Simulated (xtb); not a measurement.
**triplet C3H9B at GFN1-xTB (ALPB aniline)**

Aim: an optimisation with harmonic vibrations of triplet C3H9B. 

The results are computed with xtb 6.7.1.

5 further runs of the same task are left out: 1 that didn't finish, 4 set aside as unsound or not needed.

**1. The system as given**

C3H9B has 13 atoms, charge 0, and is taken as a triplet. As SMILES of the parent species, `[H]B([H])C(C)C`. Geometry: relaxed at GFN2-xTB. That shape belongs to the parent species and isn't relaxed for this state. The run starts from this shape.

Bond lengths: B1–C4 1.574 Å, C4–C5 1.534 Å, C4–C6 1.534 Å, B1–H2 1.170 Å, B1–H3 1.169 Å, C4–H7 1.104 Å, C5–H8 1.087 Å, C5–H9 1.088 Å, C5–H10 1.089 Å, C6–H11 1.089 Å, C6–H12 1.087 Å, C6–H13 1.088 Å. Some angles: B1–C4–C5 115.2°, B1–C4–C6 115.1°, C5–C4–C6 109.7°, B1–C4–H7 102.5°, C5–C4–H7 106.7°, C6–C4–H7 106.6°, H2–B1–C4 120.1°, H3–B1–C4 120.2°, C4–C5–H8 110.9°, C4–C5–H9 110.1°.

**2. An optimisation with harmonic vibrations at GFN1-xTB (ALPB aniline)**

File mol.xyz:

```xyz
13
start
B      1.16692000     1.16754000    -0.06512000
H      1.68350000     1.52866000     0.92043000
H      1.34117000     1.75852000    -1.05849000
C      0.30964000    -0.15210000    -0.06904000
C     -0.74027000    -0.24487000    -1.18305000
C     -0.32954000    -0.51709000     1.27656000
H      1.06554000    -0.92802000    -0.28064000
H     -0.29212000    -0.05458000    -2.15479000
H     -1.52560000     0.49008000    -1.01988000
H     -1.20033000    -1.23182000    -1.20318000
H     -0.80076000    -1.49807000     1.22998000
H      0.41518000    -0.53034000     2.06828000
H     -1.09333000     0.21208000     1.53893000
```

Started as:

```console
$ xtb mol.xyz --chrg 0 -u 2 --ohess normal --alpb aniline --gfn 1 -P 1 > out.txt 2> xtb.err
```

The program printed:

```text
* xtb version 6.7.1
   ID    Z sym.   atoms
    1    5 B      1
    2    1 H      2, 3, 7-13
    3    6 C      4-6

           -------------------------------------------------
          |                Calculation Setup                |
           -------------------------------------------------

          program call               : xtb mol.xyz --chrg 0 -u 2 --ohess normal --alpb aniline --gfn 1 -P 1
          coordinate file            : mol.xyz
          omp threads                :                     1

           -------------------------------------------------
          |                 G F N 1 - x T B                 |
           -------------------------------------------------

      * Hamiltonian:
        H0-scaling (s, p, d)           1.850000    2.250000    2.000000
        zeta-weighting                 0.000000
      * Dispersion:
        s8                             2.400000
        a1                             0.630000
        a2                             5.000000
        s9                             0.000000
      * Repulsion:
        kExp                           1.500000
        rExp                           1.000000
      * Coulomb:
        alpha                          2.000000
        third order                    atomic
        anisotropic                    false
      * Halogen bond correction:
        rad-scale                      1.300000
        damping                        0.440000

      * Solvation model:               ALPB
        Solvent                        aniline
        Parameter file                 internal GFN1-xTB/ALPB
        Dielectric constant                6.8882E+00
        Reference state                gsolv [1 M gas/solution]
        Free energy shift                  3.0718E-03 Eh       1.9276E+00 kcal/mol
        Temperature                        2.9815E+02 K
        Density                            1.0200E+00 kg/L
        Solvent mass                       9.3130E+01 g/mol
        Interaction kernel             P16
        Born radius scaling (c1)           1.4887E+00
        Born radii integrator          GBOBC
        Born offset                        0.0000E+00 a0       0.0000E+00 AA
        H-bond correction              true
        Ion screening                  false
        Surface tension                    1.0000E-05 Eh       1.5569E+01 dyn/cm
        Grid points                               230 per atom

          ...................................................
          :                      SETUP                      :
          :.................................................:
          :  # basis functions                  34          :
          :  # atomic orbitals                  34          :
          :  # shells                           26          :
          :  # electrons                        24          :
          :  # halogen bonds                     0          :
          :  max. iterations                   250          :
          :  Hamiltonian                  GFN1-xTB          :
          :  restarted?                      false          :
          :  GBSA solvation                   true          :
          :  PC potential                    false          :
          :  electronic temp.          300.0000000     K    :
          :  accuracy                    1.0000000          :
          :  -> integral cutoff          0.2500000E+02      :
          :  -> integral neglect         0.1000000E-07      :
          :  -> SCF convergence          0.1000000E-05 Eh   :
          :  -> wf. convergence          0.2000000E-04 e    :
          :  Broyden damping             0.4000000          :
          :  net charge                          0          :
          :  unpaired electrons                  2          :
          ...................................................

 iter      E             dE          RMSdq      gap      omega  full diag
   1    -12.5220764 -0.125221E+02  0.808E+00    3.59       0.0  T
   2    -12.5548191 -0.327427E-01  0.517E+00    3.32       1.0  T
   3    -12.5378654  0.169536E-01  0.201E+00    3.61       1.0  T
[... 11 lines of this table left out ...]
  15    -12.5691467  0.607514E-12  0.665E-06    3.31    4172.2  T

   *** convergence criteria satisfied after 15 iterations ***

         #    Occupation            Energy/Eh            Energy/eV
      -------------------------------------------------------------
         1        2.0000           -0.6565922             -17.8668
       ...           ...                  ...                  ...
         7        2.0000           -0.5210643             -14.1789
         8        2.0000           -0.5136934             -13.9783
         9        2.0000           -0.4858557             -13.2208
[... 8 lines of this table left out ...]
        18                         -0.0650049              -1.7689
       ...                                ...                  ...
        34                          0.4843061              13.1786
      -------------------------------------------------------------
                  HL-Gap            0.1217657 Eh            3.3134 eV
             Fermi-level           -0.3143904 Eh           -8.5550 eV

 transition dipole moment (au) for excitation:          12          13
     X       Y       Z
  -0.0216   0.0765   0.0137  total (au/Debye):    0.081   0.205
 dE (eV)             :    5.164
 oscillator strength :  0.11656E-02

[... 12 lines left out ...]
         :: total energy             -12.390146566061 Eh    ::
[... 37 lines left out ...]
          :   energy convergence         0.5000000E-05 Eh   :
          :   grad. convergence          0.1000000E-02 Eh/α :
[... 26 lines left out ...]
 * total energy  :   -12.3901466 Eh     change       -0.7869261E-12 Eh
[... 16 lines left out ...]
 * total energy  :   -12.3955982 Eh     change       -0.5451667E-02 Eh
[... 16 lines left out ...]
 * total energy  :   -12.4025566 Eh     change       -0.6958339E-02 Eh
[... 16 lines left out ...]
 * total energy  :   -12.3772991 Eh     change        0.2525749E-01 Eh
[... 16 lines left out ...]
 * total energy  :   -12.4060104 Eh     change       -0.2871129E-01 Eh
[... 18 lines left out ...]
 * total energy  :   -12.4084538 Eh     change       -0.2443378E-02 Eh
[... 17 lines left out ...]
 * total energy  :   -12.4092734 Eh     change       -0.8196320E-03 Eh
[... 18 lines left out ...]
 * total energy  :   -12.4108217 Eh     change       -0.1548272E-02 Eh
[... 18 lines left out ...]
 * total energy  :   -12.4119715 Eh     change       -0.1149879E-02 Eh
[... 17 lines left out ...]
 * total energy  :   -12.4123638 Eh     change       -0.3922748E-03 Eh
[... 18 lines left out ...]
 * total energy  :   -12.4123804 Eh     change       -0.1663382E-04 Eh
[... 17 lines left out ...]
 * total energy  :   -12.4125854 Eh     change       -0.2049793E-03 Eh
[... 16 lines left out ...]
 * total energy  :   -12.4126073 Eh     change       -0.2190907E-04 Eh
[... 17 lines left out ...]
 * total energy  :   -12.4126243 Eh     change       -0.1701498E-04 Eh
[... 17 lines left out ...]
 * total energy  :   -12.4126713 Eh     change       -0.4696336E-04 Eh
[... 18 lines left out ...]
 * total energy  :   -12.4127717 Eh     change       -0.1004007E-03 Eh
[... 18 lines left out ...]
 * total energy  :   -12.4129974 Eh     change       -0.2257302E-03 Eh
[... 18 lines left out ...]
 * total energy  :   -12.4132998 Eh     change       -0.3023845E-03 Eh
[... 16 lines left out ...]
 * total energy  :   -12.4122879 Eh     change        0.1011974E-02 Eh
[... 16 lines left out ...]
 * total energy  :   -12.4135793 Eh     change       -0.1291473E-02 Eh
[... 28 lines left out ...]
 * total energy  :   -12.4135949 Eh     change       -0.1553515E-04 Eh
[... 17 lines left out ...]
 * total energy  :   -12.4136100 Eh     change       -0.1512073E-04 Eh
[... 16 lines left out ...]
 * total energy  :   -12.4136226 Eh     change       -0.1265508E-04 Eh
[... 16 lines left out ...]
 * total energy  :   -12.4136354 Eh     change       -0.1276865E-04 Eh
[... 16 lines left out ...]
 * total energy  :   -12.4136457 Eh     change       -0.1030038E-04 Eh
[... 17 lines left out ...]
 * total energy  :   -12.4136527 Eh     change       -0.6958227E-05 Eh
[... 17 lines left out ...]
 * total energy  :   -12.4136569 Eh     change       -0.4246775E-05 Eh
[... 4 lines left out ...]
   *** GEOMETRY OPTIMIZATION CONVERGED AFTER 27 ITERATIONS ***
[... 2 lines left out ...]
 total energy gain   :        -0.0235103 Eh      -14.7530 kcal/mol
[... 15 lines left out ...]
 final structure:
[... 38 lines left out ...]
          |                Final Singlepoint                |
[... 19 lines left out ...]
          :  -> SCF convergence          0.1000000E-05 Eh   :
          :  -> wf. convergence          0.2000000E-04 e    :
[... 10 lines left out ...]
   *** convergence criteria satisfied after 3 iterations ***
[... 16 lines left out ...]
 transition dipole moment (au) for excitation:          12          13
[... 17 lines left out ...]
         :: total energy             -12.413656909552 Eh    ::
[... 28 lines left out ...]
writing file <hessian>, containing the non-mass-weighted Hessian matrix in atomic units (Eₕ/Bohr²).
[... 62 lines left out ...]
 dipole moment from electron density (au)
[... 27 lines left out ...]
 * 3 distinct bonds (by element types)

   Z      Z             #   av. dist./Å        max./Å        min./Å
   1 H    5 B           2     1.2112252     1.2222957     1.2001547
   1 H    6 C           7     1.0914054     1.0944302     1.0887210
   6 C    6 C           2     1.5168648     1.5200687     1.5136610

           -------------------------------------------------
          |               Frequency Printout                |
           -------------------------------------------------
 projected vibrational frequencies (cm⁻¹)
eigval :       -0.00    -0.00    -0.00    -0.00     0.00     0.00
eigval :      102.80   160.14   190.90   291.22   344.03   399.94
eigval :      538.57   690.72   805.14   894.84   919.85   930.99
eigval :      964.91  1018.09  1109.83  1137.30  1162.57  1302.34
eigval :     1345.92  1372.52  1424.94  1448.82  1450.06  1459.92
eigval :     2170.59  2409.46  2993.70  2996.71  3014.61  3055.87
eigval :     3056.52  3080.44  3088.59
 reduced masses (amu)
    1:      3.26    2:      2.99    3:      3.13    4:      3.00    5:      3.58    6:      3.38
    7:      1.18    8:      1.04    9:      1.07   10:      2.69   11:      2.30   12:      2.27
   13:      2.87   14:      1.27   15:      1.19   16:      2.08   17:      1.19   18:      1.22
   19:      1.21   20:      1.19   21:      1.74   22:      1.78   23:      1.62   24:      1.48
   25:      1.23   26:      1.26   27:      1.06   28:      1.06   29:      1.06   30:      1.06
   31:      1.08   32:      1.09   33:      1.07   34:      1.06   35:      1.04   36:      1.08
   37:      1.08   38:      1.10   39:      1.10
 IR intensities (km·mol⁻¹)
    1:      1.22    2:      1.25    3:      2.63    4:      4.04    5:      1.09    6:      0.45
Molecule has no symmetry elements
It seems to be the C1 point group
    7:     11.81    8:      0.79    9:      0.87   10:     12.05   11:      0.65   12:      1.78
   13:     63.14   14:     68.54   15:     24.53   16:     11.32   17:     12.51   18:      1.63
   19:     16.33   20:     18.22   21:     68.97   22:    107.62   23:     14.45   24:      3.69
   25:     34.02   26:     35.83   27:     12.87   28:      6.99   29:      7.15   30:     14.54
   31:     45.85   32:    243.55   33:     16.78   34:      7.21   35:      8.29   36:     11.76
   37:     17.94   38:     16.07   39:     13.44
 Raman intensities (Ä⁴*amu⁻¹)
    1:      0.00    2:      0.00    3:      0.00    4:      0.00    5:      0.00    6:      0.00
    7:      0.00    8:      0.00    9:      0.00   10:      0.00   11:      0.00   12:      0.00
   13:      0.00   14:      0.00   15:      0.00   16:      0.00   17:      0.00   18:      0.00
   19:      0.00   20:      0.00   21:      0.00   22:      0.00   23:      0.00   24:      0.00
   25:      0.00   26:      0.00   27:      0.00   28:      0.00   29:      0.00   30:      0.00
   31:      0.00   32:      0.00   33:      0.00   34:      0.00   35:      0.00   36:      0.00
   37:      0.00   38:      0.00   39:      0.00
 output can be read by thermo (or use thermo option).
 writing <g98.out> molden fake output.
 recommended (thermochemical) frequency scaling factor: 1.0
           -------------------------------------------------
          |             Thermodynamic Functions             |
           -------------------------------------------------

c1  symmetry found (for desy threshold:  0.10E+00) used in thermo

          ...................................................
          :                      SETUP                      :
          :.................................................:
          :  # frequencies                          33      :
          :  # imaginary freq.                       0      :
          :  linear?                             false      :
          :  only rotor calc.                    false      :
          :  symmetry                               c1      :
          :  rotational number                       1      :
          :  scaling factor                  1.0000000      :
          :  rotor cutoff                   50.0000000 cm⁻¹ :
          :  imag. cutoff                  -20.0000000 cm⁻¹ :
          :.................................................:

    mode    ω/cm⁻¹     T·S(HO)/kcal·mol⁻¹    T·S(FR)/kcal·mol⁻¹   T·S(vib)
   ------------------------------------------------------------------------
       1    102.80    -1.01386 ( 94.70%)    -0.84241 (  5.30%)    -1.00477
       2    160.14    -0.75971 ( 99.06%)    -0.71132 (  0.94%)    -0.75926
       3    190.90    -0.66160 ( 99.53%)    -0.65933 (  0.47%)    -0.66159
       4    291.22    -0.43734 ( 99.91%)    -0.53434 (  0.09%)    -0.43743
   ------------------------------------------------------------------------

   temp. (K)  partition function   enthalpy   heat capacity  entropy
                                   cal/mol     cal/K/mol   cal/K/mol   J/K/mol
 298.15  VIB   18.6                 2370.559     16.757     13.729
         ROT  0.506E+05              888.727      2.981     24.504
         INT  0.941E+06             3259.286     19.738     38.234
         TR   0.128E+26             1481.212      4.968     37.985
         TOT                        4740.4988    24.7058    76.2189   318.9000

       T/K    H(0)-H(T)+PV         H(T)/Eh          T*S/Eh         G(T)/Eh
   ------------------------------------------------------------------------
    298.15    0.755447E-02    0.115387E+00    0.362141E-01    0.791726E-01
   ------------------------------------------------------------------------

         :::::::::::::::::::::::::::::::::::::::::::::::::::::
         ::                  THERMODYNAMIC                  ::
         :::::::::::::::::::::::::::::::::::::::::::::::::::::
         :: total free energy         -12.334484343569 Eh   ::
         ::.................................................::
         :: total energy              -12.413656910506 Eh   ::
         :: zero point energy           0.107832169398 Eh   ::
         :: G(RRHO) w/o ZPVE           -0.028659602461 Eh   ::
         :: G(RRHO) contrib.            0.079172566937 Eh   ::
         :::::::::::::::::::::::::::::::::::::::::::::::::::::

optimized geometry written to: xtbopt.xyz

           -------------------------------------------------
          | TOTAL ENERGY              -12.413656910506 Eh   |
          | TOTAL ENTHALPY            -12.298270275466 Eh   |
          | TOTAL FREE ENERGY         -12.334484343569 Eh   |
          | GRADIENT NORM               0.000253079769 Eh/α |
          | HOMO-LUMO GAP               4.416274485159 eV   |
           -------------------------------------------------

------------------------------------------------------------------------
------------------------------------------------------------------------
 total:
 * wall-time:     0 d,  0 h,  0 min,  0.693 sec
 *  cpu-time:     0 d,  0 h,  0 min,  0.693 sec
 * ratio c/w:     1.000 speedup
 SCF:
 * wall-time:     0 d,  0 h,  0 min,  0.010 sec
 *  cpu-time:     0 d,  0 h,  0 min,  0.010 sec
 * ratio c/w:     1.000 speedup
 ANC optimizer:
 * wall-time:     0 d,  0 h,  0 min,  0.184 sec
 *  cpu-time:     0 d,  0 h,  0 min,  0.184 sec
 * ratio c/w:     1.000 speedup
 analytical hessian:
 * wall-time:     0 d,  0 h,  0 min,  0.493 sec
 *  cpu-time:     0 d,  0 h,  0 min,  0.493 sec
 * ratio c/w:     1.000 speedup
```

Standard error:

```text
normal termination of xtb
```

Wall time 0.7 s (1 thread of Arm Neoverse V1, shared host).

**3. Outcome**

At GFN1-xTB (ALPB aniline):

| quantity | value |
| --- | --- |
| total energy at the end | -12.41366 Eh |
| dipole moment | 3.11 D |
| HOMO energy (partly filled) | -7.95 eV |
| LUMO energy | -3.54 eV |
| dispersion energy | -9.86 kJ/mol |
| solvent term in the energy | -17.2 kJ/mol |
| lowest harmonic wavenumber | 103 cm⁻¹ |
| highest harmonic wavenumber | 3089 cm⁻¹ |
| zero-point energy | 283.1 kJ/mol |

What this shows: At the final geometry: Bond lengths: B1–C4 1.723 Å, C4–C5 1.520 Å, C4–C6 1.514 Å, B1–H2 1.222 Å, B1–H3 1.200 Å, C4–H7 1.094 Å, C5–H8 1.089 Å, C5–H9 1.090 Å, C5–H10 1.094 Å, C6–H11 1.093 Å, C6–H12 1.089 Å, C6–H13 1.091 Å. Some angles: B1–C4–C5 100.1°, B1–C4–C6 111.9°, C5–C4–C6 113.4°, B1–C4–H7 109.2°, C5–C4–H7 111.0°, C6–C4–H7 110.8°, H2–B1–C4 91.3°, H3–B1–C4 113.0°, C4–C5–H8 111.7°, C4–C5–H9 111.5°. All 33 modes are real, so the shape is a minimum at this level. Mulliken charges run from -0.11 on B1 to +0.06 on H10.
